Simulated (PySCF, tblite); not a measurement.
# C2H9NSi: metal-cation adducts

What do calculations give for the metal-cation adducts of C2H9NSi (`CN(C)[SiH3]`)?

Programs: tblite 0.8.0 and PySCF 2.14.0, with routines of our own; each step states its level. All values are computed. Atoms count from 0.

## Step 1: The system as given

13 atoms, charge 0, multiplicity 1; geometry from: start built from the parent or by distance geometry.

## Step 2: Optimising the geometry with GFN2-xTB

What the job is given:

```
{"job": {"kind": "relax", "xc": "GFN2-xTB", "basis": "xTB"}, "charge": 0, "multiplicity": 1}
C     -0.266700     1.339600     0.057500
N     -0.190900     0.004700    -0.512800
C     -1.234300    -0.756000     0.168600
Si     1.437500    -0.586700    -0.116500
H     -1.083900     1.859200    -0.494300
H     -0.549300     1.227400     1.137000
H      0.713500     1.796600    -0.111500
H     -2.180700    -0.246600    -0.185600
H     -1.232800    -1.823400    -0.086700
H     -1.177800    -0.531200     1.252400
H      1.376900    -1.789100     0.739300
H      2.128700    -0.930100    -1.349900
H      2.251200     0.436700     0.588400
```

The run is started by

```console
$ OMP_NUM_THREADS=1 python redox_run.py task.json out
```

The driver reads the jobs from task.json and runs them one after another.

Standard output:

```text
step      E/eV     max force
  0    -367.70216    2.109
  1    -367.85087    1.283
  2    -367.98232    0.903
  3    -368.03832    0.565
  4    -368.08940    0.580
  5    -368.14041    0.539
  6    -368.19041    0.635
  7    -368.22347    0.524
  8    -368.25017    0.374
  9    -368.27167    0.376
 10    -368.29628    0.439
 11    -368.32524    0.508
 12    -368.34923    0.367
 13    -368.36173    0.338
 14    -368.37024    0.341
 15    -368.37757    0.217
 16    -368.38092    0.150
 17    -368.38243    0.086
 18    -368.38341    0.088
 19    -368.38470    0.081
 20    -368.38613    0.099
 21    -368.38723    0.086
 22    -368.38802    0.068
 23    -368.38883    0.077
 24    -368.38974    0.080
 25    -368.39053    0.064
 26    -368.39112    0.067
 27    -368.39174    0.071
 28    -368.39272    0.085
 29    -368.39418    0.095
 30    -368.39582    0.106
 31    -368.39722    0.112
 32    -368.39863    0.098
 33    -368.40080    0.136
 34    -368.40442    0.183
 35    -368.40942    0.184
 36    -368.41466    0.235
 37    -368.41563    0.472
 38    -368.42327    0.250
 39    -368.42770    0.125
 40    -368.43566    0.169
 41    -368.43922    0.168
 42    -368.44189    0.140
 43    -368.44516    0.197
 44    -368.45030    0.139
 45    -368.45510    0.147
 46    -368.45685    0.184
 47    -368.45862    0.121
 48    -368.46028    0.094
 49    -368.46230    0.070
 50    -368.46289    0.066
 51    -368.46353    0.071
 52    -368.46401    0.064
 53    -368.46455    0.050
 54    -368.46497    0.049
 55    -368.46527    0.049
 56    -368.46547    0.053
 57    -368.46570    0.048
 58    -368.46601    0.047
 59    -368.46634    0.042
 60    -368.46657    0.032
 61    -368.46667    0.022
 62    -368.46672    0.017
 63    -368.46678    0.016
 64    -368.46683    0.019
 65    -368.46689    0.016
 66    -368.46694    0.020
 67    -368.46699    0.021
 68    -368.46704    0.019
 69    -368.46711    0.022
 70    -368.46720    0.025
 71    -368.46730    0.022
 72    -368.46737    0.021
 73    -368.46743    0.020
 74    -368.46748    0.021
 75    -368.46755    0.026
 76    -368.46763    0.026
 77    -368.46772    0.020
 78    -368.46778    0.016
 79    -368.46783    0.018
 80    -368.46787    0.018
 81    -368.46792    0.019
 82    -368.46798    0.017
 83    -368.46803    0.016
 84    -368.46806    0.013
 85    -368.46808    0.012
 86    -368.46810    0.012
 87    -368.46813    0.015
 88    -368.46817    0.018
 89    -368.46821    0.015
 90    -368.46823    0.012
 91    -368.46825    0.009
```

Along the way: (not every step is listed)

```csv
step,energy from step 0 (eV),largest force (eV/Å)
0,0.0000,2.1090
1,-0.1487,1.2825
2,-0.2802,0.9031
3,-0.3362,0.5650
4,-0.3872,0.5803
5,-0.4382,0.5390
6,-0.4882,0.6348
7,-0.5213,0.5244
8,-0.5480,0.3739
15,-0.6754,0.2167
22,-0.6859,0.0676
29,-0.6920,0.0946
36,-0.7125,0.2354
43,-0.7430,0.1969
50,-0.7607,0.0665
57,-0.7635,0.0479
64,-0.7647,0.0190
71,-0.7651,0.0217
78,-0.7656,0.0163
85,-0.7659,0.0116
86,-0.7659,0.0122
87,-0.7660,0.0153
88,-0.7660,0.0185
89,-0.7661,0.0146
90,-0.7661,0.0117
91,-0.7661,0.0090
```

Close pairs (by a distance rule), those that changed most:

```csv
bond,before (Å),after (Å),change (Å)
N1–Si3,1.777,1.719,-0.058
C2–H7,1.132,1.098,-0.034
C0–H5,1.122,1.095,-0.027
Si3–H12,1.485,1.462,-0.024
Si3–H11,1.455,1.475,+0.020
N1–C2,1.460,1.440,-0.020
C0–H4,1.115,1.098,-0.017
Si3–H10,1.477,1.462,-0.015
```

The next job starts from the end point, and lists it.

## Step 3: Vibrational analysis with GFN2-xTB

What the job is given:

```
{"job": {"kind": "ir", "xc": "GFN2-xTB", "basis": "xTB"}, "charge": 0, "multiplicity": 1}
C     -0.270665     1.430105     0.211551
N     -0.014642     0.015415     0.300660
C     -1.229331    -0.758299     0.277127
Si     1.484058    -0.663783    -0.197716
H     -0.748568     1.701444    -0.738784
H     -0.936267     1.738568     1.023986
H      0.663433     1.979681     0.295759
H     -1.778366    -0.630334    -0.664917
H     -0.996019    -1.812707     0.400580
H     -1.885434    -0.445221     1.095186
H      1.536915    -1.979705     0.437977
H      1.662182    -0.833580    -1.651862
H      2.503926     0.259388     0.296405
```

Standard output:

```text
mode    cm-1     km/mol
  1     119.5      0.42
  2     161.7      3.23
  3     206.7      0.02
  4     269.5      6.63
  5     304.9      0.02
  6     388.3      0.62
  7     562.8     78.12
  8     612.4     86.40
  9     694.2     13.71
 10     748.0    203.54
 11     817.3    177.54
 12     828.8    418.58
 13    1042.4     90.72
 14    1058.0      0.29
 15    1090.2      0.67
 16    1127.7      2.74
 17    1209.6     50.38
 18    1308.6     73.33
 19    1419.0      0.66
 20    1429.7      0.19
 21    1481.7      0.94
 22    1489.9      4.68
 23    1503.4      7.88
 24    1513.3      1.89
 25    2148.0    392.13
 26    2257.5    190.64
 27    2266.5    395.63
 28    2881.5     11.16
 29    2882.7    138.96
 30    2939.8     16.10
 31    2944.6    107.37
 32    3033.1     38.22
 33    3034.1     29.08
ZPE 273.800  H(298)-E 294.020  G(298)-E 196.542 kJ/mol  S 326.94 J/(mol K)
```

Which atoms move in the most intense modes:

```csv
cm⁻¹,km/mol,atoms
748,203.5,"H12 46 %, H10 45 %"
817,177.5,"H11 57 %, H12 21 %, H10 18 %"
829,418.6,"H10 31 %, H11 28 %, H12 26 %, Si3 13 %"
2148,392.1,H11 95 %
2258,190.6,"H10 78 %, H12 18 %"
2266,395.6,"H12 78 %, H10 17 %"
2883,139.0,"H4 50 %, H7 34 %"
2945,107.4,"H9 60 %, H5 25 %"
```

## Step 4: Relaxing the molecule at PBE0-D3(BJ)/def2-SVP

The job, as its differences from that of step 3:

```diff
@@ -1,2 +1,2 @@
-{"job": {"kind": "ir", "xc": "GFN2-xTB", "basis": "xTB"}, "charge": 0, "multiplicity": 1}
+{"job": {"xc": "PBE0", "basis": "def2-SVP", "d3": "d3bj", "grid": 1, "kind": "geom"}, "charge": 0, "multiplicity": 1}
 C     -0.270665     1.430105     0.211551
```

Standard output:

```text
step   0  E = -425.39394762  max force = 0.011769
step   1  E = -425.39670361  max force = 0.002388
step   2  E = -425.39676679  max force = 0.000292
step   3  E = -425.39677065  max force = 0.000099
optimisation converged
```

It took 15 s on 1 thread of Arm Neoverse V1, shared host; peak memory 0.44 GiB.

The steps of the relaxation:

```csv
step,energy from step 0 (eV),largest force component (eV/Å)
0,0.0000,0.6052
1,-0.0750,0.1228
2,-0.0767,0.0150
3,-0.0768,0.0051
```

Close pairs (by a distance rule), those that changed most:

```csv
bond,before (Å),after (Å),change (Å)
Si3–H12,1.462,1.494,+0.033
Si3–H10,1.462,1.495,+0.032
Si3–H11,1.475,1.505,+0.030
N1–Si3,1.719,1.735,+0.016
C2–H8,1.087,1.101,+0.014
C0–H6,1.087,1.101,+0.014
C0–H4,1.098,1.110,+0.012
C2–H7,1.098,1.110,+0.012
```

The final coordinates are the input of the step that follows.

```csv
at the end point,value
point group (found at 0.08 Å tolerance),Cs
"rotational constants (GHz, main isotopes)","8.414, 4.411, 3.124"
dipole moment (D),0.94
```

## Step 5: Single point (C2H9NSi): wB97X-D3(BJ)/def2-TZVP

Geometry: PBE0-D3(BJ)/def2-SVP.

What the job is given:

```
{"job": {"kind": "sp", "xc": "wB97X", "basis": "def2-TZVP", "d3": "d3bj", "grid": 2}, "charge": 0, "multiplicity": 1}
C     -0.275158     1.446864     0.198181
N     -0.044155     0.027211     0.277140
C     -1.245029    -0.768522     0.272487
Si     1.482904    -0.660520    -0.177653
H     -0.761979     1.757827    -0.749466
H     -0.928340     1.783201     1.024950
H      0.672494     2.000480     0.282489
H     -1.827126    -0.673373    -0.667626
H     -1.006119    -1.834488     0.408837
H     -1.914530    -0.472123     1.101474
H      1.585605    -2.014825     0.446013
H      1.699637    -0.836269    -1.656707
H      2.561767     0.243679     0.323788
```

Standard output:

```text
coarse grid: 10440 points
cycle   1  E = -426.0206582773  dE =  1.601e-01  |g| = 2.799e-01  |ddm| = 2.361e+00
cycle   2  E = -426.0329573856  dE = -1.230e-02  |g| = 2.087e-01  |ddm| = 3.018e-01
cycle   3  E = -426.0408139372  dE = -7.857e-03  |g| = 4.963e-02  |ddm| = 1.318e-01
cycle   4  E = -426.0413941464  dE = -5.802e-04  |g| = 1.047e-02  |ddm| = 4.422e-02
cycle   5  E = -426.0414184227  dE = -2.428e-05  |g| = 1.795e-03  |ddm| = 1.053e-02
cycle   6  E = -426.0414199493  dE = -1.527e-06  |g| = 5.073e-04  |ddm| = 3.701e-03
final grid: 93688 points
cycle   7  E = -426.0307448207  dE = -2.901e-05  |g| = 2.095e-03  |ddm| = 2.256e-02
cycle   8  E = -426.0307454973  dE = -6.766e-07  |g| = 1.187e-03  |ddm| = 2.819e-03
cycle   9  E = -426.0307457999  dE = -3.026e-07  |g| = 1.979e-04  |ddm| = 7.489e-04
cycle  10  E = -426.0307458133  dE = -1.345e-08  |g| = 4.308e-05  |ddm| = 2.784e-04
cycle  11  E = -426.0307458140  dE = -7.290e-10  |g| = 1.419e-05  |ddm| = 6.967e-05
converged SCF energy = -426.0307458140
```

Run time: 7.9 s. Hardware: 1 thread of Arm Neoverse V1, shared host; peak memory 0.84 GiB.

## Step 6: Optimising the geometry with GFN2-xTB

This step treats C2H9CsNSi+, `CN(C)[SiH3].[Cs+]`.

What the job is given:

```
{"job": {"kind": "relax", "xc": "GFN2-xTB", "basis": "xTB"}, "charge": 1, "multiplicity": 1}
C     -0.258900     1.440700     0.192900
N     -0.054900     0.035900     0.254100
C     -1.227600    -0.776100     0.275700
Si     1.480400    -0.645900    -0.198300
H     -0.765200     1.754000    -0.738100
H     -0.939300     1.781500     1.016200
H      0.672900     2.006300     0.271500
H     -1.815700    -0.664400    -0.662600
H     -0.997100    -1.841300     0.407600
H     -1.923900    -0.474800     1.106800
H      1.578700    -2.018800     0.439100
H      1.691200    -0.843000    -1.656800
H      2.550600     0.246000     0.340400
Cs     0.751000     0.254600     3.472400
```

Standard output:

```text
step      E/eV     max force
  0    -363.82717    1.604
  1    -363.88983    0.665
  2    -363.90825    0.466
  3    -363.92096    0.375
  4    -363.93150    0.377
  5    -363.94421    0.404
  6    -363.95537    0.356
  7    -363.96859    0.378
  8    -363.98287    0.328
  9    -363.99678    0.402
 10    -364.00864    0.332
 11    -364.01820    0.247
 12    -364.02565    0.269
 13    -364.03311    0.291
 14    -364.04155    0.265
 15    -364.05081    0.248
 16    -364.06062    0.248
 17    -364.06883    0.202
 18    -364.07550    0.204
 19    -364.08160    0.276
 20    -364.08765    0.282
 21    -364.09389    0.202
 22    -364.09967    0.178
 23    -364.10513    0.200
 24    -364.11187    0.261
 25    -364.11992    0.270
 26    -364.12749    0.223
 27    -364.14997    0.403
 28    -364.12802    0.155
 29    -364.12281    0.124
 30    -364.13074    0.170
 31    -364.13770    0.248
 32    -364.12852    0.123
 33    -364.11697    0.111
 34    -364.13392    0.159
 35    -364.17383    0.335
 36    -364.13351    0.167
 37    -364.11546    0.183
 38    -364.13441    0.152
 39    -364.17955    0.328
 40    -364.13442    0.149
 41    -364.11573    0.177
 42    -364.13502    0.141
 43    -364.18363    0.324
 44    -364.13505    0.141
 45    -364.11608    0.162
 46    -364.13553    0.141
 47    -364.18681    0.320
 48    -364.13556    0.141
 49    -364.11640    0.149
 50    -364.13595    0.142
 51    -364.18931    0.317
 52    -364.13598    0.142
 53    -364.11670    0.138
 54    -364.13629    0.142
 55    -364.19128    0.314
 56    -364.13632    0.142
 57    -364.11697    0.130
 58    -364.13657    0.143
 59    -364.19283    0.312
 60    -364.13661    0.143
 61    -364.11723    0.123
 62    -364.13681    0.143
 63    -364.19403    0.310
 64    -364.13685    0.143
 65    -364.11748    0.123
 66    -364.13700    0.143
 67    -364.19492    0.308
 68    -364.13704    0.143
 69    -364.11773    0.124
 70    -364.13715    0.143
 71    -364.19554    0.307
 72    -364.13720    0.143
 73    -364.11796    0.125
 74    -364.13727    0.143
 75    -364.19589    0.306
 76    -364.13733    0.143
 77    -364.11819    0.126
 78    -364.13736    0.143
 79    -364.19594    0.306
 80    -364.13741    0.143
 81    -364.11841    0.127
 82    -364.13742    0.143
 83    -364.19587    0.306
 84    -364.13748    0.143
 85    -364.11862    0.128
 86    -364.13749    0.143
 87    -364.19580    0.306
 88    -364.13754    0.143
 89    -364.11882    0.129
 90    -364.13755    0.143
 91    -364.19573    0.305
 92    -364.13760    0.143
 93    -364.11901    0.130
 94    -364.13761    0.143
 95    -364.19566    0.305
 96    -364.13766    0.143
 97    -364.11920    0.130
 98    -364.13767    0.143
 99    -364.19560    0.305
100    -364.13772    0.143
101    -364.11938    0.130
102    -364.13774    0.143
103    -364.19553    0.305
104    -364.13778    0.143
105    -364.11955    0.130
106    -364.13780    0.143
107    -364.19547    0.305
108    -364.13785    0.143
109    -364.11979    0.128
110    -364.13791    0.144
111    -364.11978    0.128
112    -364.08583    0.247
113    -364.12004    0.118
114    -364.13854    0.148
115    -364.12023    0.108
116    -364.08640    0.230
117    -364.12029    0.106
118    -364.13874    0.149
119    -364.12028    0.104
120    -364.08626    0.228
121    -364.12032    0.103
122    -364.13892    0.149
123    -364.12031    0.102
124    -364.08614    0.225
125    -364.12035    0.101
126    -364.13908    0.148
127    -364.12034    0.100
128    -364.08605    0.224
129    -364.12039    0.099
130    -364.13926    0.148
131    -364.12041    0.099
132    -364.08604    0.219
133    -364.12045    0.099
134    -364.13940    0.148
135    -364.12046    0.099
136    -364.08602    0.216
137    -364.12050    0.099
138    -364.13955    0.148
139    -364.12051    0.099
140    -364.08598    0.213
141    -364.12055    0.099
142    -364.13968    0.148
143    -364.12055    0.099
144    -364.08592    0.213
145    -364.12059    0.099
146    -364.13981    0.148
147    -364.12059    0.099
148    -364.08586    0.214
149    -364.12062    0.099
150    -364.13994    0.147
151    -364.12062    0.099
152    -364.08579    0.214
153    -364.12066    0.099
154    -364.14007    0.147
155    -364.12065    0.099
156    -364.08572    0.214
157    -364.12069    0.099
158    -364.14020    0.147
159    -364.12069    0.099
160    -364.08564    0.215
161    -364.12072    0.099
162    -364.14032    0.147
163    -364.12072    0.099
164    -364.08557    0.216
165    -364.12075    0.099
166    -364.14044    0.147
167    -364.12075    0.099
168    -364.08549    0.216
169    -364.12079    0.099
170    -364.14056    0.147
171    -364.12078    0.099
172    -364.08541    0.216
173    -364.12082    0.099
174    -364.14068    0.146
175    -364.12081    0.099
176    -364.08532    0.217
177    -364.12085    0.099
178    -364.14080    0.146
179    -364.20048    0.292
180    -364.13512    0.234
181    -364.08058    0.546
182    -364.13572    0.219
183    -364.19930    0.286
184    -364.14727    0.568
185    -364.19912    0.304
186    -364.19716    0.286
187    -364.19885    0.308
188    -364.19859    0.311
189    -364.20197    0.257
190    -364.20459    0.222
191    -364.20746    0.187
192    -364.20914    0.169
193    -364.21021    0.159
194    -364.21095    0.160
195    -364.21209    0.176
196    -364.21288    0.201
197    -364.21335    0.211
198    -364.21376    0.210
199    -364.21437    0.203
200    -364.21553    0.189
201    -364.21761    0.167
202    -364.22052    0.143
203    -364.22312    0.131
204    -364.22458    0.134
205    -364.22521    0.138
206    -364.22582    0.135
207    -364.22635    0.121
208    -364.22669    0.106
209    -364.22697    0.092
210    -364.22723    0.080
211    -364.22758    0.075
212    -364.22795    0.069
213    -364.22830    0.071
214    -364.22868    0.078
215    -364.22939    0.078
216    -364.23076    0.081
217    -364.23249    0.114
218    -364.23467    0.123
219    -364.23657    0.112
220    -364.23826    0.095
221    -364.23952    0.076
222    -364.24016    0.066
223    -364.24044    0.041
224    -364.24067    0.041
225    -364.24093    0.045
226    -364.24114    0.037
227    -364.24126    0.033
228    -364.24133    0.025
229    -364.24140    0.025
230    -364.24146    0.019
231    -364.24149    0.011
232    -364.24151    0.009
```

The steps of the relaxation: (not every step is listed) (the energy doesn't fall at every step)

```csv
step,energy from step 0 (eV),largest force (eV/Å)
0,0.0000,1.6038
1,-0.0627,0.6654
2,-0.0811,0.4655
3,-0.0938,0.3754
4,-0.1043,0.3769
5,-0.1170,0.4036
6,-0.1282,0.3559
7,-0.1414,0.3779
8,-0.1557,0.3277
29,-0.2956,0.1236
50,-0.3088,0.1418
71,-0.3684,0.3065
92,-0.3104,0.1428
113,-0.2929,0.1179
134,-0.3122,0.1478
155,-0.2935,0.0989
176,-0.2582,0.2169
197,-0.3862,0.2112
218,-0.4075,0.1226
227,-0.4141,0.0331
228,-0.4142,0.0253
229,-0.4142,0.0247
230,-0.4143,0.0190
231,-0.4143,0.0112
232,-0.4143,0.0088
```

Close pairs (by a distance rule), those that changed most:

```csv
bond,before (Å),after (Å),change (Å)
H5–Cs13,3.350,4.494,+1.144
C0–Cs13,3.631,4.613,+0.982
Si3–Cs13,3.849,4.706,+0.857
C2–Cs13,3.898,4.671,+0.773
N1–Cs13,3.325,4.016,+0.691
Si3–H10,1.517,1.468,-0.049
C0–N1,1.421,1.455,+0.034
C2–H9,1.125,1.092,-0.034
```

The next job starts from the end point, and lists it.

(Part 1 of 3 ends here.)
